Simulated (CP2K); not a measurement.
**AlSi2NH8 (SMILES N[SiH2][SiH2][AlH2]) at GFN2-xTB**

Aim: the vertical ionisation energy of AlSi2NH8 at GFN2-xTB, from 2 runs. 

The results are computed with CP2K 2026.2.

3 further runs of the same task are left out: 1 that didn't finish, 2 set aside as unsound or not needed.

## 1. The molecule

AlSi2NH8: 12 atoms, total charge 0, spin state singlet. SMILES: `N[SiH2][SiH2][AlH2]`. The shape comes from GFN2-xTB, which is rough for such elements, and wasn't checked as a minimum. This is one conformer, not always the lowest.

Bond lengths: N1–Si2 1.729 Å, Si2–Si3 2.356 Å, Si3–Al4 2.417 Å, N1–H5 1.008 Å, N1–H6 1.007 Å, Si2–H7 1.468 Å, Si2–H8 1.465 Å, Si3–H9 1.489 Å, Si3–H10 1.486 Å, Al4–H11 1.574 Å, Al4–H12 1.570 Å. Some angles: N1–Si2–Si3 112.4°, Si2–Si3–Al4 106.2°, N1–Si2–H7 103.9°, N1–Si2–H8 103.4°, Si3–Si2–H7 111.5°, Si3–Si2–H8 116.0°, Si2–N1–H5 118.2°, Si2–N1–H6 119.1°, Si2–Si3–H9 109.0°, Si2–Si3–H10 109.2°.

## 2. Energy and forces at GFN2-xTB

Contents of molecule.xyz:

```xyz
12

N     -1.166020     1.660640     0.247280
Si    -1.225240     0.329740    -0.854840
Si     0.778640    -0.909360    -0.874230
Al     1.519010    -1.027110     1.423940
H     -1.012340     1.464030     1.224120
H     -0.653610     2.487450    -0.011840
H     -2.351330    -0.477500    -0.370750
H     -1.605150     0.957130    -2.123510
H      1.743620    -0.256680    -1.802200
H      0.542470    -2.209440    -1.553130
H      0.687980    -0.315420     2.555190
H      2.741960    -1.703490     2.139960
```

Contents of calc.inp:

```
&GLOBAL
 PROJECT calc
 RUN_TYPE ENERGY_FORCE
 PRINT_LEVEL MEDIUM
&END GLOBAL
&FORCE_EVAL
 METHOD QS
 &DFT
  CHARGE 0
  MULTIPLICITY 1
  &QS
   METHOD XTB
   EPS_DEFAULT 1.0E-10
   &XTB
    GFN_TYPE TBLITE
    &TBLITE
     METHOD GFN2
    &END TBLITE
    CHECK_ATOMIC_CHARGES F
   &END XTB
  &END QS
  &POISSON
   PERIODIC NONE
   POISSON_SOLVER ANALYTIC
  &END POISSON
  &SCF
   SCF_GUESS ATOMIC
   EPS_SCF 1.0E-06
   MAX_SCF 150
   ADDED_MOS 8
   &DIAGONALIZATION
    ALGORITHM STANDARD
   &END DIAGONALIZATION
   &MIXING
    METHOD DIRECT_P_MIXING
    ALPHA 0.4
   &END MIXING
   &SMEAR ON
    METHOD FERMI_DIRAC
    ELECTRONIC_TEMPERATURE [K] 300
   &END SMEAR
  &END SCF
  # extra output
  &PRINT
   &MOMENTS
    PERIODIC F
    REFERENCE COM
    MAX_MOMENT 1
   &END MOMENTS
   &MO ON
    ENERGIES T
    OCCUPATION_NUMBERS T
    NDIGITS 6
    &EACH
     QS_SCF 0
    &END EACH
    ADD_LAST NUMERIC
   &END MO
   &HIRSHFELD OFF
   &END HIRSHFELD
  &END PRINT
 &END DFT
 # structure
 &SUBSYS
  # box in angstrom
  &CELL
   ABC [angstrom] 17.1 16.7 16.7
   PERIODIC NONE
  &END CELL
  &TOPOLOGY
   COORD_FILE_NAME molecule.xyz
   COORD_FILE_FORMAT XYZ
   &CENTER_COORDINATES
   &END CENTER_COORDINATES
  &END TOPOLOGY
 &END SUBSYS
 # extra output
 &PRINT
  &FORCES ON
  &END FORCES
 &END PRINT
&END FORCE_EVAL
```

On the command line:

```bash
$ OMP_NUM_THREADS=1 cp2k.psmp -i calc.inp > calc.out 2>&1
```

The program printed:

```text
CP2K| version string:                                       CP2K version 2026.2
[...]
 GLOBAL| Method name                                                        CP2K
[...]
 GLOBAL| Run type                                                   ENERGY_FORCE
[...]
                             - Atoms:                                         12
[...]
                             - Spherical basis functions:                     39
[...]
 Number of electrons:                                                         24
[...]
  *** SCF run converged in    17 steps ***
[...]
  Fermi energy:                                                -0.26332062579610
[...]
 TB_DIPOLE| Moment [Debye]         -0.16839945       0.24805086      -1.73943957
 TB_DIPOLE| Derivative [a.u.]       0.00000000       0.00000000       0.00000000
[...]
 ENERGY| Total FORCE_EVAL ( QS ) energy [hartree]            -11.506149535244585
 FORCES| Atomic forces [hartree/bohr]
 FORCES|   Atom     x               y               z               |f|
 FORCES|      1  9.70298505E-06 -1.57548471E-05 -5.91499309E-05   6.19764266E-05
 FORCES|      2  1.61516515E-04 -3.21011944E-04 -2.08719791E-05   3.59960959E-04
 FORCES|      3 -4.19397267E-04  3.78734968E-04  2.69253684E-05   5.65737766E-04
 FORCES|      4  1.14665329E-04 -4.30151087E-05  8.02616858E-07   1.22470737E-04
 FORCES|      5  2.55796904E-07 -9.12883866E-05  1.34861206E-04   1.62853247E-04
 FORCES|      6  4.43464037E-05  1.97029659E-05  3.15941120E-05   5.79050801E-05
 FORCES|      7 -5.12478653E-05  3.03082827E-05 -4.29650459E-05   7.34229588E-05
 FORCES|      8  8.41076425E-05  5.34143260E-05  3.13012620E-05   1.04436367E-04
 FORCES|      9  7.28722797E-05 -1.67963292E-04 -9.35658900E-07   1.83092632E-04
 FORCES|     10  2.24199520E-05  1.09300371E-05 -3.42159192E-05   4.23420487E-05
 FORCES|     11 -2.37670256E-05  7.92410440E-05 -8.22605415E-05   1.16665382E-04
 FORCES|     12 -1.54747446E-05  6.67019541E-05  1.49145099E-05   7.00789627E-05
 FORCES| Sum     6.07830843E-18  2.55194086E-17  1.98625838E-16
[...]
```

Wall time 1.1 s (1 thread of AMD EPYC 7R43 (Zen 3), shared host); peak memory 0.18 GiB.

## 3. The doublet cation

molecule.xyz is that of step 2.

Contents of gas.inp:

```
&GLOBAL
  PROJECT gas
  RUN_TYPE ENERGY_FORCE
  PRINT_LEVEL MEDIUM
&END GLOBAL

&FORCE_EVAL
  METHOD QS
  &DFT
    CHARGE 1
    MULTIPLICITY 2
    UKS T
    &QS
      METHOD XTB
      EPS_DEFAULT 1.0E-10
      &XTB
        GFN_TYPE TBLITE
        &TBLITE
          METHOD GFN2
        &END TBLITE
        CHECK_ATOMIC_CHARGES F
      &END XTB
    &END QS
    &POISSON
      PERIODIC NONE
      POISSON_SOLVER ANALYTIC
    &END POISSON
    &SCF
      SCF_GUESS ATOMIC
      EPS_SCF 1.0E-06
      MAX_SCF 150
      ADDED_MOS 4
      &DIAGONALIZATION
        ALGORITHM STANDARD
      &END DIAGONALIZATION
      &MIXING
        METHOD DIRECT_P_MIXING
        ALPHA 0.4
      &END MIXING
      &SMEAR ON
        METHOD FERMI_DIRAC
        ELECTRONIC_TEMPERATURE [K] 300
      &END SMEAR
    &END SCF
    &PRINT
      &MOMENTS
        PERIODIC F
        REFERENCE COM
        MAX_MOMENT 1
      &END MOMENTS
      &MO ON
        ENERGIES T
        OCCUPATION_NUMBERS T
        NDIGITS 6
        &EACH
          QS_SCF 0
        &END EACH
        ADD_LAST NUMERIC
      &END MO
      &HIRSHFELD OFF
      &END HIRSHFELD
    &END PRINT
  &END DFT
  &SUBSYS
    &CELL
      ABC 17.1 16.7 16.7
      PERIODIC NONE
    &END CELL
    &TOPOLOGY
      COORD_FILE_NAME molecule.xyz
      COORD_FILE_FORMAT XYZ
      &CENTER_COORDINATES
      &END CENTER_COORDINATES
    &END TOPOLOGY
  &END SUBSYS
  &PRINT
    &FORCES ON
    &END FORCES
  &END PRINT
&END FORCE_EVAL
```

On the command line:

```bash
$ OMP_NUM_THREADS=1 cp2k.psmp -i gas.inp -o gas.out
```

The program printed:

```text
CP2K| version string:                                       CP2K version 2026.2
[...]
 GLOBAL| Method name                                                        CP2K
[...]
 GLOBAL| Run type                                                   ENERGY_FORCE
[...]
                             - Atoms:                                         12
[...]
                             - Spherical basis functions:                     39
[...]
 Number of electrons:                                                         12
[...]
  *** SCF run converged in    20 steps ***
[...]
  Fermi energy:                                                -0.52624770965567
[...]
 TB_DIPOLE| Moment [Debye]         -0.10031988       0.10147360      -1.79043984
 TB_DIPOLE| Derivative [a.u.]       0.00000000       0.00000000       0.00000000
[...]
 ENERGY| Total FORCE_EVAL ( QS ) energy [hartree]            -11.074986008129766
 FORCES| Atomic forces [hartree/bohr]
 FORCES|   Atom     x               y               z               |f|
 FORCES|      1  1.06663816E-02 -1.49992718E-02 -8.41626002E-03   2.02381641E-02
 FORCES|      2 -3.19229252E-02  2.39097472E-02  7.41345757E-03   4.05673332E-02
 FORCES|      3  1.46424636E-02 -1.15233085E-02 -1.45087804E-02   2.36155264E-02
 FORCES|      4  3.43257248E-03  1.21329944E-03  2.24847190E-02   2.27775600E-02
 FORCES|      5 -3.54061271E-03  2.35243457E-03  4.83215501E-03   6.43580678E-03
 FORCES|      6 -1.84633108E-03  5.23197334E-03  1.04371077E-04   5.54917803E-03
 FORCES|      7  4.96447912E-03 -3.80518152E-03  9.20329149E-04   6.32237812E-03
 FORCES|      8  6.88135802E-03 -2.94500080E-03 -7.08797367E-04   7.51854451E-03
 FORCES|      9 -2.03673470E-04 -1.46148794E-04  4.04437790E-04   4.75827992E-04
 FORCES|     10 -2.41912932E-04  6.07937102E-04  2.17731032E-04   6.89576819E-04
 FORCES|     11 -1.70614716E-03  7.15171066E-04 -5.71548159E-03   6.00742354E-03
 FORCES|     12 -1.12565225E-03 -6.11651274E-04 -7.02788132E-03   7.14369135E-03
 FORCES| Sum    -8.82540568E-17  7.15573434E-18  9.97465999E-17
[...]
```

Wall time 1.1 s (1 thread of AMD EPYC 7R43 (Zen 3), shared host); peak memory 0.18 GiB.

## 4. Results

Level: GFN2-xTB.

| quantity | value |
| --- | --- |
| singlet AlSi2NH8: total energy | -11.50615 Eh |
| singlet AlSi2NH8: dipole moment (from atomic charges alone) | 1.77 D |
| singlet AlSi2NH8: HOMO energy | -9.26 eV |
| singlet AlSi2NH8: LUMO energy | -6.27 eV |
| singlet AlSi2NH8: HOMO–LUMO gap | 2.99 eV |
| singlet AlSi2NH8: largest force on an atom | 0.029 eV/Å |
| doublet cation: total energy | -11.07499 Eh |
| doublet cation: HOMO energy (highest over α and β) | -14.43 eV |
| doublet cation: LUMO energy (lowest over α and β) | -14.21 eV |
| doublet cation: largest force on an atom | 2.086 eV/Å |
| vertical ionisation energy (to the doublet cation) | 11.733 eV |

Removing an electron at fixed nuclei costs 11.73 eV (1132 kJ/mol). xTB total energies overstate such differences by several eV unless an empirical shift is taken off; none is applied here. The dipole (singlet AlSi2NH8) comes from point charges on the atoms alone, without atomic dipoles, so it is partial.
